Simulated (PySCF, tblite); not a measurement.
# C7H10BFO: geometry, infrared bands and NMR shifts

What infrared bands and NMR shifts should C7H10BFO (`C=C[C@@H]1CB(F)CCC1=O`) show?

Computed with tblite 0.8.0 and PySCF 2.14.0, with density-fitted response routines of our own, on a single molecule in the gas phase. Atoms count from 0, in the outputs and in this text.

**1. Starting geometry**

20 atoms, charge 0, multiplicity 1; geometry from: force field or distance geometry start.

Bonds of the start (Å): C0–C1 1.35, C1–C2 1.52, C2–C3 1.55, C3–B4 1.59, B4–F5 1.46, B4–C6 1.59, C6–C7 1.54, C7–C8 1.51, C8–O9 1.22, C8–C2 1.52, C0–H10 1.08, C0–H11 1.08, C1–H12 1.07, C2–H13 1.11, C3–H14 1.12, C3–H15 1.10, C6–H16 1.12, C6–H17 1.10, C7–H18 1.11, C7–H19 1.11.

**2. Optimising the geometry with GFN2-xTB**

The job: settings as JSON, then the geometry in Å.

```
{"job": {"kind": "relax", "xc": "GFN2-xTB", "basis": "xTB"}, "charge": 0, "multiplicity": 1}
C      2.784900     0.567100    -0.271500
C      1.651300    -0.069700    -0.622100
C      0.739400    -0.659600     0.435700
C     -0.312900    -1.596600    -0.213800
B     -1.499100    -0.794800    -0.901500
F     -1.757500    -0.928200    -2.327400
C     -2.126000     0.414700    -0.075300
C     -1.013200     1.296700     0.531300
C      0.051500     0.455200     1.203600
O      0.382000     0.709200     2.353100
H      3.048800     0.694300     0.770300
H      3.421800     0.972900    -1.037700
H      1.414300    -0.180800    -1.657500
H      1.348400    -1.265900     1.131000
H     -0.766400    -2.223800     0.594500
H      0.167600    -2.283200    -0.927500
H     -2.742300    -0.011400     0.751500
H     -2.783700     1.016800    -0.727300
H     -0.547000     1.896200    -0.273800
H     -1.466800     2.001600     1.261300
```

The run is started by

```
$ OMP_NUM_THREADS=1 python probes_run.py task.json out
```

One launch serves the whole session: the jobs run in the order shown.

Output:

```text
step      E/eV     max force
  0    -819.26778    3.200
  1    -819.51119    1.904
  2    -819.60711    2.152
  3    -819.65369    0.468
  4    -819.67223    0.330
  5    -819.68577    0.385
  6    -819.69032    0.185
  7    -819.69395    0.139
  8    -819.69775    0.144
  9    -819.70040    0.162
 10    -819.70364    0.110
 11    -819.70603    0.122
 12    -819.70872    0.138
 13    -819.71174    0.142
 14    -819.71484    0.124
 15    -819.71721    0.104
 16    -819.71912    0.109
 17    -819.72130    0.109
 18    -819.72410    0.144
 19    -819.72690    0.160
 20    -819.72903    0.112
 21    -819.73069    0.089
 22    -819.73243    0.092
 23    -819.73462    0.153
 24    -819.73729    0.165
 25    -819.74042    0.137
 26    -819.74401    0.148
 27    -819.74780    0.153
 28    -819.75107    0.163
 29    -819.75354    0.122
 30    -819.75539    0.089
 31    -819.75707    0.106
 32    -819.75913    0.156
 33    -819.76159    0.215
 34    -819.76464    0.191
 35    -819.76821    0.116
 36    -819.77091    0.110
 37    -819.77274    0.130
 38    -819.77494    0.121
 39    -819.77688    0.092
 40    -819.77852    0.190
 41    -819.78001    0.104
 42    -819.78146    0.099
 43    -819.78282    0.088
 44    -819.78414    0.103
 45    -819.78547    0.084
 46    -819.78646    0.073
 47    -819.78733    0.086
 48    -819.78826    0.079
 49    -819.78937    0.074
 50    -819.79054    0.095
 51    -819.79163    0.099
 52    -819.79259    0.083
 53    -819.79347    0.064
 54    -819.79429    0.066
 55    -819.79500    0.070
 56    -819.79555    0.063
 57    -819.79597    0.102
 58    -819.79639    0.048
 59    -819.79672    0.043
 60    -819.79688    0.043
 61    -819.79701    0.034
 62    -819.79715    0.032
 63    -819.79729    0.037
 64    -819.79740    0.025
 65    -819.79750    0.027
 66    -819.79765    0.029
 67    -819.79785    0.030
 68    -819.79804    0.032
 69    -819.79817    0.024
 70    -819.79827    0.028
 71    -819.79839    0.032
 72    -819.79856    0.031
 73    -819.79876    0.029
 74    -819.79891    0.028
 75    -819.79902    0.021
 76    -819.79910    0.020
 77    -819.79919    0.018
 78    -819.79925    0.021
 79    -819.79930    0.025
 80    -819.79935    0.026
 81    -819.79944    0.023
 82    -819.79957    0.026
 83    -819.79972    0.026
 84    -819.79988    0.032
 85    -819.80006    0.041
 86    -819.80033    0.050
 87    -819.80073    0.066
 88    -819.80124    0.068
 89    -819.80178    0.063
 90    -819.80228    0.064
 91    -819.80271    0.050
 92    -819.80298    0.032
 93    -819.80302    0.054
 94    -819.80319    0.025
 95    -819.80325    0.019
 96    -819.80333    0.018
 97    -819.80339    0.018
 98    -819.80348    0.018
 99    -819.80354    0.016
100    -819.80360    0.013
101    -819.80363    0.013
102    -819.80366    0.013
103    -819.80368    0.017
104    -819.80371    0.016
105    -819.80373    0.011
106    -819.80374    0.011
107    -819.80375    0.008
```

Step by step: (not every step is listed)

```csv
step,energy from step 0 (eV),largest force (eV/Å)
0,0.0000,3.1998
1,-0.2434,1.9037
2,-0.3393,2.1518
3,-0.3859,0.4675
4,-0.4044,0.3303
5,-0.4180,0.3845
6,-0.4225,0.1846
7,-0.4262,0.1386
8,-0.4300,0.1435
17,-0.4535,0.1092
26,-0.4762,0.1482
35,-0.5004,0.1156
44,-0.5164,0.1034
53,-0.5257,0.0637
62,-0.5294,0.0317
71,-0.5306,0.0317
80,-0.5316,0.0259
89,-0.5340,0.0628
98,-0.5357,0.0181
102,-0.5359,0.0132
103,-0.5359,0.0165
104,-0.5359,0.0162
105,-0.5359,0.0110
106,-0.5360,0.0106
107,-0.5360,0.0079
```

Distances of close pairs at the start and the end, largest changes first:

```csv
bond,before (Å),after (Å),change (Å)
B4–F5,1.455,1.323,-0.132
C0–C1,1.347,1.320,-0.027
C3–H14,1.119,1.096,-0.024
C7–H19,1.112,1.091,-0.020
C6–H16,1.116,1.096,-0.020
C8–O9,1.223,1.204,-0.019
C7–H18,1.107,1.092,-0.015
C1–H12,1.068,1.083,+0.015
```

The next job starts from the end point, and lists it.

**3. Vibrational analysis with GFN2-xTB**

The job: settings as JSON, then the geometry in Å.

```
{"job": {"kind": "ir", "xc": "GFN2-xTB", "basis": "xTB"}, "charge": 0, "multiplicity": 1}
C      2.835082     0.455319    -0.375324
C      1.555494     0.168509    -0.524045
C      0.738811    -0.583290     0.487313
C     -0.212208    -1.570431    -0.215928
B     -1.467121    -0.866436    -0.868177
F     -2.115934    -1.461223    -1.855791
C     -2.036126     0.477197    -0.262228
C     -1.006190     1.291626     0.539327
C     -0.068200     0.404294     1.323978
O      0.052436     0.473712     2.519968
H      3.382888     0.158694     0.503748
H      3.387708     0.998850    -1.122586
H      1.021724     0.468877    -1.416626
H      1.409258    -1.116055     1.169118
H     -0.591473    -2.275245     0.532164
H      0.359746    -2.172712    -0.925054
H     -2.844982     0.181854     0.415901
H     -2.506273     1.118721    -1.009957
H     -0.396421     1.882318    -0.147759
H     -1.503367     1.976099     1.228921
```

Output:

```text
mode    cm-1     km/mol
  1      48.3      1.92
  2      54.7      2.89
  3      64.5      1.43
  4     107.5      1.86
  5     232.4      6.24
  6     281.1      1.71
  7     312.1      1.93
  8     317.0      7.70
  9     336.0      1.17
 10     391.2      1.20
 11     462.1     10.04
 12     490.0      7.13
 13     578.7      0.14
 14     633.2      5.21
 15     652.3      1.14
 16     688.0      1.00
 17     731.3     15.20
 18     800.2     79.14
 19     869.0     10.65
 20     898.6     18.07
 21     926.9      1.13
 22     937.2     22.45
 23    1010.5     71.74
 24    1030.1     18.71
 25    1050.9      4.74
 26    1069.7      1.65
 27    1085.1      9.78
 28    1130.2     13.89
 29    1158.1    128.29
 30    1173.9     43.28
 31    1199.5     82.12
 32    1224.3     88.32
 33    1238.4     56.29
 34    1254.3      0.67
 35    1281.2     51.62
 36    1296.7     10.25
 37    1310.7     13.81
 38    1333.0    181.12
 39    1411.0      2.48
 40    1450.7     20.04
 41    1453.8      4.34
 42    1466.4     10.96
 43    1707.3     27.17
 44    1775.4    354.62
 45    2935.3      5.75
 46    2939.3     22.54
 47    2951.9     26.74
 48    2974.7     20.07
 49    2983.5     21.59
 50    2987.0     28.92
 51    2995.0     32.00
 52    3050.3     35.95
 53    3103.2     14.43
 54    3129.2     38.87
```

The strongest bands and the atoms that carry them (share of the mass-weighted mode):

| cm⁻¹ | km/mol | atoms |
| --- | --- | --- |
| 800 | 79.1 | C7 13 %, B4 12 %, C3 12 %, C2 11 % |
| 1010 | 71.7 | H19 13 %, C7 13 %, B4 11 %, C2 11 % |
| 1158 | 128.3 | B4 20 %, C6 15 %, C2 13 %, C7 12 % |
| 1200 | 82.1 | H14 18 %, C2 16 % |
| 1224 | 88.3 | C8 23 %, H19 19 % |
| 1238 | 56.3 | H16 24 %, H18 16 %, H13 15 %, B4 11 % |
| 1333 | 181.1 | B4 26 %, H17 14 %, C6 13 % |
| 1775 | 354.6 | C8 61 %, O9 37 % |

**4. Nuclear shieldings: PBE0/pcSseg-1**

Settings changed since step 3:

```diff
@@ -1,2 +1,2 @@
-{"job": {"kind": "ir", "xc": "GFN2-xTB", "basis": "xTB"}, "charge": 0, "multiplicity": 1}
+{"job": {"kind": "nmr", "xc": "PBE0", "basis": "pcSseg-1"}, "charge": 0, "multiplicity": 1}
 C      2.835082     0.455319    -0.375324
```

Method: GIAO PBE0/pcSseg-1 NMR shielding, non-relativistic, gas phase.

Output:

```text
coarse grid: 17064 points
cycle   1  E = -471.8996039728  dE =  1.443e+00  |g| = 9.116e-01  |ddm| = 4.055e+00
cycle   2  E = -471.5294867874  dE =  3.701e-01  |g| = 1.694e+00  |ddm| = 2.418e+00
cycle   3  E = -472.0508732594  dE = -5.214e-01  |g| = 2.504e-01  |ddm| = 1.852e+00
cycle   4  E = -472.0644386847  dE = -1.357e-02  |g| = 6.562e-02  |ddm| = 2.530e-01
cycle   5  E = -472.0651641457  dE = -7.255e-04  |g| = 2.541e-02  |ddm| = 6.738e-02
cycle   6  E = -472.0652932218  dE = -1.291e-04  |g| = 6.229e-03  |ddm| = 2.046e-02
cycle   7  E = -472.0653015065  dE = -8.285e-06  |g| = 2.076e-03  |ddm| = 5.390e-03
final grid: 166200 points
cycle   8  E = -472.1393348683  dE = -5.412e-05  |g| = 1.510e-02  |ddm| = 4.209e-02
cycle   9  E = -472.1392279301  dE =  1.069e-04  |g| = 2.818e-02  |ddm| = 3.330e-02
cycle  10  E = -472.1393791134  dE = -1.512e-04  |g| = 3.328e-03  |ddm| = 2.365e-02
cycle  11  E = -472.1393813334  dE = -2.220e-06  |g| = 4.077e-04  |ddm| = 2.506e-03
cycle  12  E = -472.1393813577  dE = -2.426e-08  |g| = 2.493e-04  |ddm| = 4.843e-04
cycle  13  E = -472.1393813730  dE = -1.529e-08  |g| = 4.471e-05  |ddm| = 2.429e-04
cycle  14  E = -472.1393813734  dE = -4.530e-10  |g| = 1.233e-05  |ddm| = 5.514e-05
converged SCF energy = -472.1393813734

GIAO shielding tensors (ppm)
atom      isotropic    diamagn.    paramagn.     s11        s22        s33       span
  0 C       63.105     252.257    -189.151    -47.409     76.459    160.267    207.676
  1 C       38.934     258.780    -219.847    -80.468     54.288    142.982    223.449
  2 C      127.873     250.114    -122.241    104.212    128.201    151.208     46.996
  3 C      156.655     253.347     -96.691    143.701    154.698    171.567     27.866
  4 B       39.632     187.697    -148.066    -31.927     61.955     88.866    120.793
  5 F      184.793     462.596    -277.803      8.806     79.395    466.178    457.372
  6 C      164.389     253.506     -89.117    151.095    163.189    178.883     27.787
  7 C      149.449     251.972    -102.523    133.423    137.804    177.120     43.697
  8 C      -28.834     249.768    -278.602   -110.810    -74.379     98.688    209.498
  9 O     -337.556     398.829    -736.385   -910.252   -400.413    297.998   1208.250
 10 H       26.154      30.955      -4.802     22.834     25.133     30.494      7.660
 11 H       26.278      29.051      -2.773     23.301     25.058     30.475      7.174
 12 H       25.751      33.257      -7.506     21.988     25.266     29.998      8.010
 13 H       28.528      34.538      -6.011     26.139     27.813     31.631      5.492
 14 H       30.121      30.511      -0.389     25.840     28.831     35.693      9.853
 15 H       30.207      30.665      -0.458     26.118     29.426     35.078      8.960
 16 H       30.382      29.155       1.227     25.845     29.287     36.014     10.169
 17 H       30.149      29.311       0.838     25.747     28.771     35.928     10.181
 18 H       28.944      31.731      -2.787     25.564     29.229     32.038      6.473
 19 H       29.399      30.511      -1.112     25.290     28.289     34.619      9.330
```

Wall time 92 s (1 thread of Arm Neoverse N1, shared host); peak memory 1.1 GiB.

Shifts follow as δ = σ(reference) − σ, with reference shieldings (ppm) from runs at the same level and on the same kind of geometry: ¹H TMS 31.72, ¹³C TMS 186.9, ¹⁹F CFCl3 170.9, ¹⁷O H2O 336.1, ¹¹B BF3·OEt2 100.1. The references are single molecules in the gas phase, so shifts against H2O, NH3, PH3, H3PO4 or CFCl3 are not on the usual liquid scales and can be off by tens of ppm.

```csv
atoms,environment,σ (ppm),δ (ppm),δ scaled to CDCl3
C8,ketone carbonyl carbon,-28.8,215.8,208.7
C1,alkene CH,38.9,148.0,142.5
C0,terminal =CH2 carbon,63.1,123.8,118.9
C2,sp3 CH α to a carbonyl,127.9,59.1,55.7
C7,sp3 CH2 α to a carbonyl,149.4,37.5,34.7
C3,sp3 CH2 bonded to B,156.7,30.3,27.6
C6,sp3 CH2 bonded to B,164.4,22.5,20.1
H12,hydrogen on an alkene CH,25.75,5.97,5.73
H10,hydrogen on a terminal =CH2 carbon,26.15,5.56,5.35
H11,hydrogen on a terminal =CH2 carbon,26.28,5.44,5.23
H13,hydrogen on an sp3 CH α to a carbonyl,28.53,3.19,3.11
H18,hydrogen on an sp3 CH2 α to a carbonyl,28.94,2.77,2.72
H19,hydrogen on an sp3 CH2 α to a carbonyl,29.40,2.32,2.29
H14,hydrogen on an sp3 CH2 bonded to B,30.12,1.60,1.61
H17,hydrogen on an sp3 CH2 bonded to B,30.15,1.57,1.58
H15,hydrogen on an sp3 CH2 bonded to B,30.21,1.51,1.53
H16,hydrogen on an sp3 CH2 bonded to B,30.38,1.33,1.36
B4,"boron bonded to 2 C, F, in a 6-membered ring",39.6,60.4,–
F5,fluorine bonded to B,184.8,-13.8,–
O9,ketone oxygen,-337.6,673.6,–
```

The scaled column applies a straight-line fit of computed shieldings to shifts measured in CDCl3, and one for carbons that bear F (root-mean-square error 0.16 ppm for H, 1.9 ppm for C).

Charges from the same density, by scheme (e):

```csv
atoms,Mulliken,IAO,Hirshfeld,ESP fit
C0,-0.09,-0.31,-0.09,-0.45
C1,-0.22,-0.14,-0.04,-0.21
C2,-0.30,-0.16,-0.04,0.25
C3,-0.38,-0.44,-0.15,-0.49
B4,0.62,0.54,0.26,0.59
F5,-0.27,-0.30,-0.13,-0.31
C6,-0.46,-0.44,-0.15,-0.35
C7,-0.22,-0.31,-0.08,0.06
C8,0.29,0.39,0.17,0.37
O9,-0.34,-0.41,-0.24,-0.48
```

Mayer bond orders: C0–C1 1.99, C1–C2 0.97, C2–C3 1.00, C3–B4 0.98, B4–F5 1.17, B4–C6 0.99, C6–C7 1.02, C7–C8 0.97, C8–O9 2.04, C8–C2 0.93.

Ring of atoms C2, C3, B4, C6, C7, C8: NICS(0) 2.7, NICS(1) -0.3, NICS(1)zz 2.2 ppm (means of both faces; NICS(1) differs between them: -1.5 and 0.9).

**5. Results**

| quantity | value |
| --- | --- |
| strongest single infrared mode (GFN2-xTB) | 1775 cm⁻¹, 355 km/mol |
| zero-point energy (GFN2-xTB) | 98.6 kcal/mol |
| ¹³C shifts against TMS (PBE0/pcSseg-1) | 215.8, 148.0, 123.8, 59.1, 37.5, 30.3, 22.5 ppm |
| ¹H shifts against TMS (PBE0/pcSseg-1) | 5.97, 5.56, 5.44, 3.19, 2.77, 2.32, 1.60, 1.57, 1.51, 1.33 ppm |
| ¹¹B shifts against BF3·OEt2 (PBE0/pcSseg-1) | 60.4 ppm |
| ¹⁹F shifts against CFCl3 (PBE0/pcSseg-1) | -13.8 ppm |
| ¹⁷O shifts against H2O (PBE0/pcSseg-1) | 673.6 ppm |

In words: Relaxing lowered the energy by 0.536 eV in 107 steps; the close pair that moved most is B4–F5, from 1.455 to 1.323 Å. All 54 modes are real, so the xTB geometry is a minimum. The strongest single mode, at 1775 cm⁻¹, moves mainly C8 and O9. GFN2-xTB is a fitted tight-binding method: band positions and strengths are rough. Its intensities can rank the bands wrongly. The most deshielded carbon is C8 (ketone carbonyl carbon), at 215.8 ppm: the double bond to the heteroatom, with no lone-pair donor beside it, deshields it most. The most deshielded hydrogen is H12 (hydrogen on an alkene CH), at 5.97 ppm: a vinylic proton, deshielded by the sp2 carbon and the C=C anisotropy. At PBE0/pcSseg-1: The widest tensor belongs to O9: span 1208 ppm, with a paramagnetic part of -736 ppm.
